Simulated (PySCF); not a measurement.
# AsH3: NMR shifts at several levels of theory

How much do the NMR shifts of AsH3 (`[AsH3]`) depend on the level of theory, and what does each level cost?

Computed with PySCF 2.14.0, with density-fitted response routines of our own, on a single molecule in the gas phase. Atoms are numbered from 0 throughout.

## 1. The starting structure

4 atoms, charge 0, multiplicity 1; geometry from: GFN2-xTB.

Bonds of the start (Å): As0–H1 1.50, As0–H2 1.50, As0–H3 1.50.

## 2. Optimising the geometry at PBE0-D3(BJ)/def2-SVP

What the job is given:

```
{"job": {"xc": "PBE0", "basis": "def2-SVP", "d3": "d3bj", "grid": 1, "kind": "geom"}, "charge": 0, "multiplicity": 1}
As     0.011180    -0.011350     0.644990
H     -0.721350    -0.966090    -0.243870
H     -0.477260     1.120820    -0.203680
H      1.207900    -0.133830    -0.243150
```

The log of the run:

```text
step   0  E = -2237.10714493  max force = 0.011871
step   1  E = -2237.10859215  max force = 0.004127
step   2  E = -2237.10864410  max force = 0.000606
step   3  E = -2237.10864504  max force = 0.000013
optimisation converged
```

It took 3.5 s on 1 thread, shared host.

Step by step:

| step | energy from step 0 (eV) | largest force component (eV/Å) |
| --- | --- | --- |
| 0 | 0.0000 | 0.6104 |
| 1 | -0.0394 | 0.2122 |
| 2 | -0.0408 | 0.0312 |
| 3 | -0.0408 | 0.0007 |

Distances of close pairs at the start and the end, largest changes first:

| bond | before (Å) | after (Å) | change (Å) |
| --- | --- | --- | --- |
| As0–H3 | 1.495 | 1.525 | +0.030 |
| As0–H1 | 1.496 | 1.525 | +0.029 |
| As0–H2 | 1.497 | 1.525 | +0.028 |

The final coordinates are the input of the step that follows.

| at the end point | value |
| --- | --- |
| point group (found at 0.08 Å tolerance) | C3v |
| rotational constants (GHz, main isotopes) | 111.8, 111.8, 104.2 |
| dipole moment (D) | 0.50 |

## 3. NMR shieldings: KT3/pcSseg-2

What the job is given:

```
{"job": {"kind": "nmr", "xc": "KT3", "basis": "pcSseg-2", "pop": false}, "charge": 0, "multiplicity": 1}
As     0.010451    -0.010415     0.625258
H     -0.754189    -1.008518    -0.237795
H     -0.497253     1.170038    -0.196088
H      1.261461    -0.141555    -0.237085
```

Method: GIAO KT3/pcSseg-2 NMR shielding, non-relativistic, gas phase.

The log of the run:

```text
coarse grid: 4312 points
cycle   1  E = -2246.0907207112  dE = -9.622e-01  |g| = 4.715e-01  |ddm| = 1.329e+00
cycle   2  E = -2246.0942591892  dE = -3.538e-03  |g| = 1.525e-01  |ddm| = 2.930e-01
cycle   3  E = -2246.0963157841  dE = -2.057e-03  |g| = 5.016e-02  |ddm| = 1.598e-01
cycle   4  E = -2246.0967738476  dE = -4.581e-04  |g| = 1.267e-02  |ddm| = 5.565e-02
cycle   5  E = -2246.0968192088  dE = -4.536e-05  |g| = 1.584e-03  |ddm| = 1.120e-02
cycle   6  E = -2246.0968195203  dE = -3.114e-07  |g| = 3.357e-04  |ddm| = 1.326e-03
final grid: 29192 points
cycle   7  E = -2246.1092714911  dE = -1.335e-05  |g| = 3.037e-03  |ddm| = 1.409e-02
cycle   8  E = -2246.1092716204  dE = -1.293e-07  |g| = 2.244e-03  |ddm| = 1.544e-03
cycle   9  E = -2246.1092718508  dE = -2.304e-07  |g| = 4.284e-04  |ddm| = 6.188e-04
cycle  10  E = -2246.1092718586  dE = -7.739e-09  |g| = 1.064e-04  |ddm| = 2.202e-04
cycle  11  E = -2246.1092718612  dE = -2.597e-09  |g| = 1.150e-05  |ddm| = 1.140e-04
cycle  12  E = -2246.1092718612  dE = -2.319e-11  |g| = 3.879e-06  |ddm| = 1.502e-05
converged SCF energy = -2246.1092718612

GIAO shielding tensors (ppm)
atom      isotropic    diamagn.    paramagn.     s11        s22        s33       span
  0 As    1899.669    2880.153    -980.484   1819.695   1939.611   1939.700    120.005
  1 H       29.176      29.149       0.028     22.871     23.955     40.703     17.832
  2 H       29.176      29.147       0.029     22.871     23.954     40.703     17.832
  3 H       29.176      29.145       0.032     22.871     23.954     40.703     17.832
```

It took 5.3 s on 1 thread, shared host.

Shifts follow as δ = σ(reference) − σ, with reference shieldings (ppm) from runs at the same level and on the same kind of geometry: 1H TMS 31.35, 75As AsH3 1900. The references are single molecules in the gas phase. Shifts against hydride references such as AlH4− lie on their own scale. This molecule is itself the reference for 75As, where its shift is zero by definition. Atoms listed in one row are averaged.

| atoms | environment | σ (ppm) | δ (ppm) |
| --- | --- | --- | --- |
| H1, H2, H3 | hydrogen on an arsenic | 29.18 | 2.18 |
| As0 | arsenic bonded to 3 H | 1900 | 0 |

## 4. Nuclear shieldings: B3LYP/pcSseg-2

What the job is given:

```
{"job": {"kind": "nmr", "xc": "B3LYP", "basis": "pcSseg-2", "pop": false}, "charge": 0, "multiplicity": 1}
As     0.010451    -0.010415     0.625258
H     -0.754189    -1.008518    -0.237795
H     -0.497253     1.170038    -0.196088
H      1.261461    -0.141555    -0.237085
```

Level: GIAO B3LYP/pcSseg-2 NMR shielding, non-relativistic, gas phase.

The log of the run:

```text
coarse grid: 4312 points
cycle   1  E = -2237.7344311261  dE = -1.003e+00  |g| = 9.047e-01  |ddm| = 1.341e+00
cycle   2  E = -2237.7318174221  dE =  2.614e-03  |g| = 7.842e-01  |ddm| = 2.696e-01
cycle   3  E = -2237.7557198501  dE = -2.390e-02  |g| = 1.179e-01  |ddm| = 1.663e-01
cycle   4  E = -2237.7565545157  dE = -8.347e-04  |g| = 1.975e-02  |ddm| = 6.285e-02
cycle   5  E = -2237.7566554336  dE = -1.009e-04  |g| = 1.481e-03  |ddm| = 2.047e-02
cycle   6  E = -2237.7566561787  dE = -7.451e-07  |g| = 2.573e-04  |ddm| = 1.383e-03
final grid: 29192 points
cycle   7  E = -2237.7594131518  dE = -5.751e-06  |g| = 2.018e-03  |ddm| = 1.102e-02
cycle   8  E = -2237.7594130543  dE =  9.748e-08  |g| = 2.521e-03  |ddm| = 1.654e-03
cycle   9  E = -2237.7594134413  dE = -3.870e-07  |g| = 8.911e-05  |ddm| = 8.333e-04
cycle  10  E = -2237.7594134425  dE = -1.168e-09  |g| = 3.300e-05  |ddm| = 9.834e-05
cycle  11  E = -2237.7594134428  dE = -2.678e-10  |g| = 2.648e-06  |ddm| = 2.909e-05
converged SCF energy = -2237.7594134428

GIAO shielding tensors (ppm)
atom      isotropic    diamagn.    paramagn.     s11        s22        s33       span
  0 As    1865.597    2875.426   -1009.829   1784.980   1905.861   1905.949    120.969
  1 H       29.088      28.953       0.135     22.736     23.803     40.726     17.990
  2 H       29.088      28.951       0.137     22.736     23.803     40.726     17.990
  3 H       29.088      28.949       0.139     22.736     23.802     40.726     17.991
```

Wall time 3.4 s (1 thread, shared host).

Key values: δ As0 0, H1 2.30 ppm (means over like atoms).

## 5. Nuclear shieldings: mPW1PW91/pcSseg-2

What the job is given:

```
{"job": {"kind": "nmr", "xc": "mPW1PW91", "basis": "pcSseg-2", "pop": false}, "charge": 0, "multiplicity": 1}
As     0.010451    -0.010415     0.625258
H     -0.754189    -1.008518    -0.237795
H     -0.497253     1.170038    -0.196088
H      1.261461    -0.141555    -0.237085
```

Level: GIAO mPW1PW91/pcSseg-2 NMR shielding, non-relativistic, gas phase.

The log of the run:

```text
coarse grid: 4312 points
cycle   1  E = -2237.8634026847  dE = -1.018e+00  |g| = 8.402e-01  |ddm| = 1.337e+00
cycle   2  E = -2237.8634134145  dE = -1.073e-05  |g| = 6.842e-01  |ddm| = 2.435e-01
cycle   3  E = -2237.8814633713  dE = -1.805e-02  |g| = 1.080e-01  |ddm| = 1.448e-01
cycle   4  E = -2237.8821381897  dE = -6.748e-04  |g| = 1.597e-02  |ddm| = 5.038e-02
cycle   5  E = -2237.8822009345  dE = -6.274e-05  |g| = 1.260e-03  |ddm| = 1.552e-02
cycle   6  E = -2237.8822014517  dE = -5.172e-07  |g| = 2.523e-04  |ddm| = 1.245e-03
final grid: 29192 points
cycle   7  E = -2237.8857633723  dE = -4.846e-06  |g| = 2.041e-03  |ddm| = 1.001e-02
cycle   8  E = -2237.8857633072  dE =  6.507e-08  |g| = 2.359e-03  |ddm| = 1.341e-03
cycle   9  E = -2237.8857636134  dE = -3.062e-07  |g| = 8.655e-05  |ddm| = 6.894e-04
cycle  10  E = -2237.8857636141  dE = -6.471e-10  |g| = 2.231e-05  |ddm| = 5.996e-05
converged SCF energy = -2237.8857636141

GIAO shielding tensors (ppm)
atom      isotropic    diamagn.    paramagn.     s11        s22        s33       span
  0 As    1901.893    2876.237    -974.344   1818.521   1943.538   1943.619    125.099
  1 H       28.940      28.837       0.103     22.497     23.566     40.757     18.260
  2 H       28.940      28.835       0.105     22.497     23.566     40.756     18.259
  3 H       28.940      28.833       0.107     22.497     23.566     40.757     18.260
```

Run time: 3.4 s. Hardware: 1 thread, shared host.

Key values: δ As0 0, H1 2.35 ppm (means over like atoms).

## 6. Nuclear shieldings: WP04/pcSseg-2

What the job is given:

```
{"job": {"kind": "nmr", "xc": "WP04", "basis": "pcSseg-2", "pop": false}, "charge": 0, "multiplicity": 1}
As     0.010451    -0.010415     0.625258
H     -0.754189    -1.008518    -0.237795
H     -0.497253     1.170038    -0.196088
H      1.261461    -0.141555    -0.237085
```

With the program's defaults for keys left out, this is: GIAO WP04/pcSseg-2 NMR shielding, non-relativistic, gas phase.

The log of the run:

```text
coarse grid: 4312 points
cycle   1  E = -2249.5763118578  dE = -9.772e-01  |g| = 3.850e-01  |ddm| = 1.357e+00
cycle   2  E = -2249.5784900572  dE = -2.178e-03  |g| = 1.500e-01  |ddm| = 3.332e-01
cycle   3  E = -2249.5802443335  dE = -1.754e-03  |g| = 1.537e-01  |ddm| = 2.002e-01
cycle   4  E = -2249.5823871581  dE = -2.143e-03  |g| = 1.033e-02  |ddm| = 6.230e-02
cycle   5  E = -2249.5824236061  dE = -3.645e-05  |g| = 1.034e-03  |ddm| = 1.398e-02
cycle   6  E = -2249.5824239431  dE = -3.370e-07  |g| = 3.759e-04  |ddm| = 1.328e-03
final grid: 29192 points
cycle   7  E = -2249.5862682395  dE = -1.135e-05  |g| = 2.432e-03  |ddm| = 1.669e-02
cycle   8  E = -2249.5862681626  dE =  7.695e-08  |g| = 2.860e-03  |ddm| = 1.762e-03
cycle   9  E = -2249.5862686146  dE = -4.520e-07  |g| = 1.603e-04  |ddm| = 8.883e-04
cycle  10  E = -2249.5862686170  dE = -2.432e-09  |g| = 5.490e-05  |ddm| = 1.232e-04
cycle  11  E = -2249.5862686180  dE = -1.001e-09  |g| = 9.775e-06  |ddm| = 5.204e-05
cycle  12  E = -2249.5862686181  dE = -1.728e-11  |g| = 3.024e-06  |ddm| = 1.357e-05
converged SCF energy = -2249.5862686181

GIAO shielding tensors (ppm)
atom      isotropic    diamagn.    paramagn.     s11        s22        s33       span
  0 As    1755.866    2881.851   -1125.985   1700.975   1783.261   1783.361     82.386
  1 H       29.527      29.713      -0.186     23.430     24.556     40.595     17.165
  2 H       29.527      29.711      -0.184     23.430     24.556     40.595     17.165
  3 H       29.527      29.708      -0.181     23.430     24.556     40.595     17.165
```

Wall time 3.8 s (1 thread, shared host).

Key values: δ As0 0, H1 2.08 ppm (means over like atoms).

## 7. NMR shieldings: B97-2/pcSseg-2

What the job is given:

```
{"job": {"kind": "nmr", "xc": "B97-2", "basis": "pcSseg-2", "pop": false}, "charge": 0, "multiplicity": 1}
As     0.010451    -0.010415     0.625258
H     -0.754189    -1.008518    -0.237795
H     -0.497253     1.170038    -0.196088
H      1.261461    -0.141555    -0.237085
```

With the program's defaults for keys left out, this is: GIAO B97-2/pcSseg-2 NMR shielding, non-relativistic, gas phase.

The log of the run:

```text
coarse grid: 4312 points
cycle   1  E = -2238.2811440817  dE = -1.015e+00  |g| = 7.234e-01  |ddm| = 1.335e+00
cycle   2  E = -2238.2825435300  dE = -1.399e-03  |g| = 5.280e-01  |ddm| = 2.136e-01
cycle   3  E = -2238.2927472537  dE = -1.020e-02  |g| = 1.127e-01  |ddm| = 1.130e-01
cycle   4  E = -2238.2934089706  dE = -6.617e-04  |g| = 1.549e-02  |ddm| = 4.619e-02
cycle   5  E = -2238.2934648436  dE = -5.587e-05  |g| = 1.350e-03  |ddm| = 1.507e-02
cycle   6  E = -2238.2934654670  dE = -6.234e-07  |g| = 2.386e-04  |ddm| = 1.289e-03
final grid: 29192 points
cycle   7  E = -2238.2964205161  dE = -5.135e-06  |g| = 9.510e-04  |ddm| = 1.206e-02
cycle   8  E = -2238.2964205616  dE = -4.556e-08  |g| = 3.223e-04  |ddm| = 9.165e-04
cycle   9  E = -2238.2964205786  dE = -1.696e-08  |g| = 2.915e-04  |ddm| = 4.743e-04
cycle  10  E = -2238.2964205863  dE = -7.713e-09  |g| = 2.573e-05  |ddm| = 1.227e-04
cycle  11  E = -2238.2964205865  dE = -1.501e-10  |g| = 2.279e-06  |ddm| = 2.813e-05
converged SCF energy = -2238.2964205865

GIAO shielding tensors (ppm)
atom      isotropic    diamagn.    paramagn.     s11        s22        s33       span
  0 As    1888.648    2876.967    -988.319   1808.027   1928.915   1929.001    120.974
  1 H       29.008      28.961       0.047     22.625     23.704     40.695     18.070
  2 H       29.008      28.959       0.049     22.625     23.704     40.695     18.070
  3 H       29.008      28.957       0.051     22.625     23.704     40.695     18.070
```

Run time: 3.4 s. Hardware: 1 thread, shared host.

In short: δ As0 0, H1 2.35 ppm (means over like atoms).

## 8. NMR shieldings: CAM-B3LYP/pcSseg-2

What the job is given:

```
{"job": {"kind": "nmr", "xc": "CAM-B3LYP", "basis": "pcSseg-2", "pop": false}, "charge": 0, "multiplicity": 1}
As     0.010451    -0.010415     0.625258
H     -0.754189    -1.008518    -0.237795
H     -0.497253     1.170038    -0.196088
H      1.261461    -0.141555    -0.237085
```

Level: GIAO CAM-B3LYP/pcSseg-2 NMR shielding, non-relativistic, gas phase.

The log of the run:

```text
coarse grid: 4312 points
cycle   1  E = -2237.8058495901  dE = -1.058e+00  |g| = 8.813e-01  |ddm| = 1.319e+00
cycle   2  E = -2237.8069368536  dE = -1.087e-03  |g| = 7.256e-01  |ddm| = 2.557e-01
cycle   3  E = -2237.8277132123  dE = -2.078e-02  |g| = 1.019e-01  |ddm| = 1.556e-01
cycle   4  E = -2237.8283060255  dE = -5.928e-04  |g| = 9.290e-03  |ddm| = 3.615e-02
cycle   5  E = -2237.8283269592  dE = -2.093e-05  |g| = 1.544e-03  |ddm| = 9.194e-03
cycle   6  E = -2237.8283280635  dE = -1.104e-06  |g| = 1.175e-04  |ddm| = 2.960e-03
final grid: 29192 points
cycle   7  E = -2237.8312995370  dE = -3.666e-06  |g| = 1.650e-03  |ddm| = 7.867e-03
cycle   8  E = -2237.8312995347  dE =  2.295e-09  |g| = 1.752e-03  |ddm| = 9.236e-04
cycle   9  E = -2237.8312996765  dE = -1.417e-07  |g| = 6.659e-05  |ddm| = 4.064e-04
cycle  10  E = -2237.8312996770  dE = -5.061e-10  |g| = 9.592e-06  |ddm| = 7.382e-05
converged SCF energy = -2237.8312996770

GIAO shielding tensors (ppm)
atom      isotropic    diamagn.    paramagn.     s11        s22        s33       span
  0 As    1883.053    2875.602    -992.549   1802.329   1923.381   1923.450    121.121
  1 H       28.990      28.845       0.145     22.578     23.632     40.759     18.181
  2 H       28.990      28.843       0.146     22.578     23.632     40.759     18.180
  3 H       28.990      28.841       0.148     22.578     23.632     40.759     18.181
```

Run time: 3.5 s. Hardware: 1 thread, shared host.

In short: δ As0 0, H1 2.35 ppm (means over like atoms).

[end of part 1 of 2]
